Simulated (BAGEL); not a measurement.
# UHF/3-21G (density fitting with qzvpp-jkfit) run of CH2Cl2FSi (SMILES [CH2][Si](F)(Cl)Cl)

What is the vertical ionisation energy of CH2Cl2FSi at UHF/3-21G (density fitting with qzvpp-jkfit)? 

Program for the calculation: BAGEL 1.2.2.

2 further runs of the same task are left out: 1 that didn't finish, 1 set aside as unsound or not needed.

## 1. The system as given

The species is CH2Cl2FSi (7 atoms), meant as a doublet with charge 0. SMILES: `[CH2][Si](F)(Cl)Cl`. The coordinates come from a PBE0-D4/def2-TZVP relaxation. This is one conformer, not always the lowest.

Bond lengths: C1–Si2 1.813 Å, Si2–F3 1.583 Å, Si2–Cl4 2.032 Å, Si2–Cl5 2.032 Å, C1–H6 1.084 Å, C1–H7 1.084 Å. Angles: C1–Si2–F3 109.6°, C1–Si2–Cl4 111.6°, C1–Si2–Cl5 111.7°, F3–Si2–Cl4 107.7°, F3–Si2–Cl5 107.6°, Cl4–Si2–Cl5 108.4°, Si2–C1–H6 121.8°, Si2–C1–H7 122.0°, H6–C1–H7 116.2°.

## 2. The energy at UHF/3-21G (density fitting with qzvpp-jkfit)

File input.json:

```json
{ "bagel": [

{
  "title": "molecule",
  "basis": "3-21g",
  "df_basis": "qzvpp-jkfit",
  "angstrom": true,
  "geometry": [
    { "atom": "C", "xyz": [   -0.249900,    0.759600,    0.827800 ] },
    { "atom": "Si", "xyz": [    0.208900,   -0.467800,   -0.425900 ] },
    { "atom": "F", "xyz": [    1.413100,   -1.346800,    0.107300 ] },
    { "atom": "Cl", "xyz": [   -1.333500,   -1.722100,   -0.846700 ] },
    { "atom": "Cl", "xyz": [    0.808700,    0.413900,   -2.156100 ] },
    { "atom": "H", "xyz": [    0.279000,    0.836900,    1.771400 ] },
    { "atom": "H", "xyz": [   -1.065100,    1.458100,    0.676600 ] }
  ]
},
{
  "title": "uhf",
  "nopen": 1
},
{
  "title": "print",
  "file": "orbitals.molden",
  "orbitals": true
}

]}
```

Started as:

```bash
$ BAGEL_NUM_THREADS=1 BAGEL input.json > input.out
```

Output:

```text
* using 1 threads per process

  ===============================================================
  ===============================================================

  *** Geometry ***

  { "atom" : "C", "xyz" : [     -0.472243,      1.435436,      1.564315 ] },
  { "atom" : "Si", "xyz" : [      0.394764,     -0.884014,     -0.804834 ] },
  { "atom" : "F", "xyz" : [      2.670372,     -2.545083,      0.202768 ] },
  { "atom" : "Cl", "xyz" : [     -2.519950,     -3.254297,     -1.600031 ] },
  { "atom" : "Cl", "xyz" : [      1.528222,      0.782158,     -4.074438 ] },
  { "atom" : "H", "xyz" : [      0.527234,      1.581512,      3.347461 ] },
  { "atom" : "H", "xyz" : [     -2.012747,      2.755410,      1.278589 ] },

  Number of auxiliary basis functions:      572

  Since a DF basis is specified, we compute 2- and 3-index integrals:
    o Being stored without compression. Storage requirement is 0.017 GB

  Number of basis functions:       61
  Number of electrons      :       65

    * METHOD: MOLECULE                             0.24

  *** Open-shell HF ***

  === Nuclear Repulsion ===
   360.7692172387

      * DIIS with orbital gradients will be used.

  === UHF iteration (3-21g) ===
      0      -1339.69682254          0.03395329           0.14
      1      -1339.80204747          0.01865287           0.13
      2      -1339.82073504          0.01057901           0.13
      3      -1339.82845024          0.00058251           0.14
      4      -1339.82867178          0.00019482           0.13
      5      -1339.82874138          0.00005714           0.13
      6      -1339.82876870          0.00002390           0.13
      7      -1339.82877577          0.00000730           0.14
      8      -1339.82877674          0.00000360           0.13
      9      -1339.82877710          0.00000080           0.13
     10      -1339.82877712          0.00000028           0.13
     11      -1339.82877712          0.00000011           0.13
     12      -1339.82877712          0.00000005           0.13
     13      -1339.82877712          0.00000002           0.13
     14      -1339.82877712          0.00000001           0.14
    * SCF iteration converged.

    * S^2 (UHF) is 0.7605

    * Permanent dipole moment:
           (    0.234572,    -0.830041,    -0.971151) a.u.

    * METHOD: UHF                                  2.18

    * METHOD: PRINT                                0.01

  ===============================================================
```

Wall time 2.7 s (1 thread of Arm Neoverse V2, shared host); peak memory 0.11 GiB.

## 3. The singlet cation, same level

File job.json:

```json
{ "bagel" : [

{
  "title" : "molecule",
  "basis" : "3-21g",
  "df_basis" : "qzvpp-jkfit",
  "angstrom" : true,
  "geometry" : [
    { "atom" : "C", "xyz" : [      -0.249900,       0.759600,       0.827800 ] },
    { "atom" : "Si", "xyz" : [       0.208900,      -0.467800,      -0.425900 ] },
    { "atom" : "F", "xyz" : [       1.413100,      -1.346800,       0.107300 ] },
    { "atom" : "Cl", "xyz" : [      -1.333500,      -1.722100,      -0.846700 ] },
    { "atom" : "Cl", "xyz" : [       0.808700,       0.413900,      -2.156100 ] },
    { "atom" : "H", "xyz" : [       0.279000,       0.836900,       1.771400 ] },
    { "atom" : "H", "xyz" : [      -1.065100,       1.458100,       0.676600 ] }
  ]
},

{
  "title" : "hf",
  "charge" : 1
},

{
  "title" : "print",
  "file" : "orbitals.molden",
  "orbitals" : true
}

]}
```

Started as:

```bash
$ BAGEL_NUM_THREADS=1 BAGEL job.json > job.out
```

Output:

```text
* using 1 threads per process

  ===============================================================
  ===============================================================

  *** Geometry ***

  { "atom" : "C", "xyz" : [     -0.472243,      1.435436,      1.564315 ] },
  { "atom" : "Si", "xyz" : [      0.394764,     -0.884014,     -0.804834 ] },
  { "atom" : "F", "xyz" : [      2.670372,     -2.545083,      0.202768 ] },
  { "atom" : "Cl", "xyz" : [     -2.519950,     -3.254297,     -1.600031 ] },
  { "atom" : "Cl", "xyz" : [      1.528222,      0.782158,     -4.074438 ] },
  { "atom" : "H", "xyz" : [      0.527234,      1.581512,      3.347461 ] },
  { "atom" : "H", "xyz" : [     -2.012747,      2.755410,      1.278589 ] },

  Number of auxiliary basis functions:      572

  Since a DF basis is specified, we compute 2- and 3-index integrals:
    o Being stored without compression. Storage requirement is 0.017 GB

  Number of basis functions:       61
  Number of electrons      :       65

    * METHOD: MOLECULE                             0.24

  *** RHF ***

  === Nuclear Repulsion ===
   360.7692172387

      * DIIS with orbital gradients will be used.

  === RHF iteration (3-21g) ===
      0      -1339.23808629          0.02026625           0.10
      1      -1339.39687506          0.01188036           0.07
      2      -1339.44304853          0.00123625           0.07
      3      -1339.44414063          0.00041407           0.08
      4      -1339.44427351          0.00012955           0.11
      5      -1339.44429855          0.00003847           0.10
      6      -1339.44430133          0.00000979           0.07
      7      -1339.44430152          0.00000318           0.07
      8      -1339.44430154          0.00000097           0.07
      9      -1339.44430154          0.00000031           0.07
     10      -1339.44430154          0.00000013           0.07
     11      -1339.44430154          0.00000004           0.07
     12      -1339.44430154          0.00000002           0.07
     13      -1339.44430154          0.00000001           0.07
    * SCF iteration converged.

    * Permanent dipole moment:
           (    0.821081,    -2.625245,    -2.933772) a.u.

    * METHOD: HF                                   1.31

    * METHOD: PRINT                                0.01

  ===============================================================
```

Wall time 1.8 s (1 thread of Arm Neoverse V2, shared host); peak memory 0.11 GiB.

## 4. Summary of results

At UHF/3-21G (density fitting with qzvpp-jkfit):

```
                                          quantity           value
                   doublet CH2Cl2FSi: total energy  -1339.82878 Eh
                  doublet CH2Cl2FSi: dipole moment          3.30 D
                           doublet CH2Cl2FSi: ⟨S²⟩           0.760
                      singlet cation: total energy  -1339.44430 Eh
                       singlet cation: HOMO energy       -18.02 eV
                       singlet cation: LUMO energy        -8.87 eV
                     singlet cation: HOMO–LUMO gap         9.15 eV
vertical ionisation energy (to the singlet cation)       10.462 eV
```

In words: The vertical ionisation energy comes to 10.46 eV (1009 kJ/mol). Only the singlet of the ionised species was computed; a triplet could lie lower.
